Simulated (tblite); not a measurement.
# AlSiNH3F (SMILES F[SiH]1[NH][AlH]1): GFN2-xTB

What is the vertical singlet–triplet gap of AlSiNH3F at GFN2-xTB? Input form: a Python script.

The results are computed with tblite 0.8.0.

32 further runs of the same task are left out: 32 set aside as unsound or not needed.

**1. Starting point**

AlSiNH3F has 7 atoms, charge 0, and is taken as a singlet. As SMILES, `F[SiH]1[NH][AlH]1`. The shape comes from GFN2-xTB, which is rough for such elements, and wasn't checked as a minimum.

Bond lengths: F1–Si2 1.627 Å, Si2–N3 1.836 Å, Si2–Al4 2.358 Å, N3–Al4 1.792 Å, Si2–H5 1.472 Å, N3–H6 1.015 Å, Al4–H7 1.577 Å. Some angles: F1–Si2–N3 109.4°, F1–Si2–Al4 118.4°, N3–Si2–Al4 48.7°, Si2–N3–Al4 81.0°, Si2–Al4–N3 50.3°, F1–Si2–H5 97.6°, N3–Si2–H5 115.2°, Al4–Si2–H5 143.4°, Si2–N3–H6 123.1°, Al4–N3–H6 155.7°.

**2. Energy and forces at GFN2-xTB**

The input, run.py:

```python
import json
import numpy as np
from tblite.interface import Calculator

symbols = ["F", "Si", "N", "Al", "H", "H", "H"]
numbers = np.array([9, 14, 7, 13, 1, 1, 1])
positions = np.array([  # bohr
    [-2.598411, -3.184680, 0.352056],
    [-0.471203, -1.507605, -1.100822],
    [1.349151, 0.309084, 1.228322],
    [-0.292152, 2.865959, -0.268152],
    [0.901853, -3.610983, -2.297359],
    [2.484007, -0.509262, 2.540434],
    [-1.373264, 5.637469, -0.454498],
])

calc = Calculator("GFN2-xTB", numbers, positions, charge=0, uhf=0)
calc.set("verbosity", 0)
calc.set("accuracy", 0.1)
calc.add("spin-polarization", 1.0)
sp = calc.singlepoint()

print(f"E(total): {sp.get('energy') * 627.5095:.8f} kcal/mol")
eps = np.atleast_2d(sp.get("orbital-energies")) * 27.211386
occ = np.atleast_2d(sp.get("orbital-occupations"))
filled = occ.sum(axis=0) if eps.shape[0] == 1 else occ[0]
homo = np.nonzero(filled > 0.5)[0].max()
print("  MO   occupation   energy/eV")
for i in range(max(0, homo - 4), min(eps.shape[1], homo + 5)):
    print(f"{i + 1:4d} {filled[i]:10.4f} {eps[0, i]:12.4f}")
mu = sp.get("dipole") * 2.541746
print(f"dipole: {np.linalg.norm(mu):.4f} D, components " + " ".join(f"{c:.4f}" for c in mu))
q = sp.get("charges")
g = sp.get("gradient")
print("atom     charge      dE/dx        dE/dy        dE/dz   (Eh/bohr)")
for i, s in enumerate(symbols):
    print(f"{s:<2}{i + 1:<3} {q[i]:9.4f} {g[i, 0]:12.7f} {g[i, 1]:12.7f} {g[i, 2]:12.7f}")
print(f"gradient norm {np.linalg.norm(g):.6f} Eh/bohr")
out = {k: np.asarray(sp.get(k)).tolist() for k in ("energy", "gradient", "charges", "dipole", "orbital-energies", "orbital-occupations")}
out.update(symbols=symbols, positions=(positions * 0.529177210903).tolist())
json.dump(out, open("results.json", "w"))
```

Started as:

```bash
$ python run.py
```

The program printed:

```text
E(total): -7542.81201656 kcal/mol
  MO   occupation   energy/eV
   7     1.0000     -12.8204
   8     1.0000     -11.9622
   9     1.0000     -10.8741
  10     1.0000     -10.0389
  11     1.0000      -9.3230
  12     0.0000      -7.1954
  13     0.0000      -5.7169
  14     0.0000      -5.5395
  15     0.0000      -4.9882
dipole: 2.1037 D, components 1.1643 1.2611 -1.2164
atom     charge      dE/dx        dE/dy        dE/dz   (Eh/bohr)
F 1     -0.2991    0.0002415    0.0001718   -0.0001799
Si2      0.5121   -0.0003908   -0.0000379    0.0003944
N 3     -0.4705   -0.0000708   -0.0001341    0.0000979
Al4      0.2968   -0.0000292    0.0001582   -0.0000690
H 5     -0.0581    0.0001552   -0.0001838   -0.0001996
H 6      0.1251    0.0001003   -0.0000193    0.0000061
H 7     -0.1063   -0.0000061    0.0000451   -0.0000498
gradient norm 0.000778 Eh/bohr
```

Wall time 0.19 s (1 thread of Intel Xeon at 2.70GHz, shared host).

**3. The triplet, same level**

The input, start.xyz:

```xyz
7
start geometry
F     -1.375020    -1.685260     0.186300
Si    -0.249350    -0.797790    -0.582530
N      0.713940     0.163560     0.650000
Al    -0.154600     1.516600    -0.141900
H      0.477240    -1.910850    -1.215710
H      1.314480    -0.269490     1.344340
H     -0.726700     2.983220    -0.240510
```

The input, run.py:

```python
import json
import numpy as np
from tblite.interface import Calculator
from tblite.interface import symbols_to_numbers

symbols = list(map(str, np.loadtxt("start.xyz", skiprows=2, usecols=0, dtype=str, ndmin=1)))
numbers = np.array(symbols_to_numbers(symbols))
positions = np.loadtxt("start.xyz", skiprows=2, usecols=(1, 2, 3), ndmin=2) / 0.52917721

xtb = Calculator("GFN2-xTB", numbers, positions, charge=0, uhf=2)
xtb.set("accuracy", 0.1)
xtb.add("spin-polarization", 1.0)
wfn = xtb.singlepoint()

print(f"Energy: {wfn.get('energy') * 2625.4996:.8f} kJ/mol")
eps = np.atleast_2d(wfn.get("orbital-energies")) * 27.211386
occ = np.atleast_2d(wfn.get("orbital-occupations"))
filled = occ.sum(axis=0) if eps.shape[0] == 1 else occ[0]
homo = np.nonzero(filled > 0.5)[0].max()
print(f"HOMO {eps[0, homo]:.4f} eV")
if homo + 1 < eps.shape[1]:
    print(f"LUMO {eps[0, homo + 1]:.4f} eV, gap {eps[0, homo + 1] - eps[0, homo]:.4f} eV")
mu = wfn.get("dipole") * 2.541746
print(f"dipole: {np.linalg.norm(mu):.4f} D, components " + " ".join(f"{c:.4f}" for c in mu))
q = wfn.get("charges")
g = wfn.get("gradient")
print("atom     charge      dE/dx        dE/dy        dE/dz   (Eh/bohr)")
for i, s in enumerate(symbols):
    print(f"{s:<2}{i + 1:<3} {q[i]:9.4f} {g[i, 0]:12.7f} {g[i, 1]:12.7f} {g[i, 2]:12.7f}")
print(f"gradient norm {np.linalg.norm(g):.6f} Eh/bohr")
out = {k: np.asarray(wfn.get(k)).tolist() for k in ("energy", "gradient", "charges", "dipole", "orbital-energies", "orbital-occupations")}
out.update(symbols=symbols, positions=(positions * 0.529177210903).tolist())
json.dump(out, open("results.json", "w"))
```

Started as:

```bash
$ python run.py
```

The program printed:

```text
------------------------------------------------------------
  cycle        total energy    energy error   density error
------------------------------------------------------------
      1     -11.63675174250  -1.1709876E+01   4.7245686E-01
      2     -11.85559255082  -2.1884081E-01   3.6453802E-01
      3     -11.91987460876  -6.4282058E-02   2.3877472E-01
      4     -11.94015786279  -2.0283254E-02   9.4715618E-02
      5     -11.94354424834  -3.3863856E-03   6.3518522E-02
      6     -11.94660750736  -3.0632590E-03   2.5309843E-02
      7     -11.94661353101  -6.0236407E-06   1.3889929E-02
      8     -11.94695635554  -3.4282454E-04   5.8982488E-03
      9     -11.94694931011   7.0454307E-06   2.9852390E-03
     10     -11.94696907941  -1.9769300E-05   1.2566891E-03
     11     -11.94696976757  -6.8815966E-07   6.0578433E-04
     12     -11.94697053886  -7.7129318E-07   1.8556078E-04
     13     -11.94697057351  -3.4645529E-08   8.2700942E-05
     14     -11.94697057650  -2.9953426E-09   3.2332401E-05
     15     -11.94697057628   2.2317259E-10   1.6997617E-05
     16     -11.94697057670  -4.2095927E-10   1.7552817E-06
------------------------------------------------------------

 total:                                   0.008 sec
Energy: -31366.76647034 kJ/mol
HOMO -7.4078 eV
LUMO -5.9572 eV, gap 1.4506 eV
dipole: 1.7938 D, components 1.3321 0.1143 -1.1959
atom     charge      dE/dx        dE/dy        dE/dz   (Eh/bohr)
F 1     -0.2959    0.0021005   -0.0015871   -0.0025753
Si2      0.4978   -0.0187370    0.0356115   -0.0106885
N 3     -0.4346    0.0110142    0.0176100    0.0194289
Al4      0.2718   -0.0002887   -0.0436026   -0.0065826
H 5     -0.0276   -0.0022003   -0.0003451   -0.0023629
H 6      0.1516    0.0052916    0.0029028    0.0047374
H 7     -0.1630    0.0028198   -0.0105895   -0.0019570
gradient norm 0.068512 Eh/bohr
```

Run time: 0.16 s. Hardware: 1 thread of Intel Xeon at 2.70GHz, shared host.

**4. Results**

Level: GFN2-xTB.

```
                                        quantity         value
                           singlet: total energy  -12.02024 Eh
                          singlet: dipole moment        2.10 D
                            singlet: HOMO energy      -9.32 eV
                            singlet: LUMO energy      -7.20 eV
                          singlet: HOMO–LUMO gap       2.13 eV
               singlet: largest force on an atom    0.029 eV/Å
                           triplet: total energy  -11.94697 Eh
                          triplet: dipole moment        1.79 D
  triplet: HOMO energy (as the program lists it)      -7.41 eV
  triplet: LUMO energy (as the program lists it)      -5.96 eV
               triplet: largest force on an atom    2.268 eV/Å
vertical energy of the triplet above the singlet      1.994 eV
```

What this shows: At this shape the triplet lies 1.99 eV (192 kJ/mol) above the singlet.
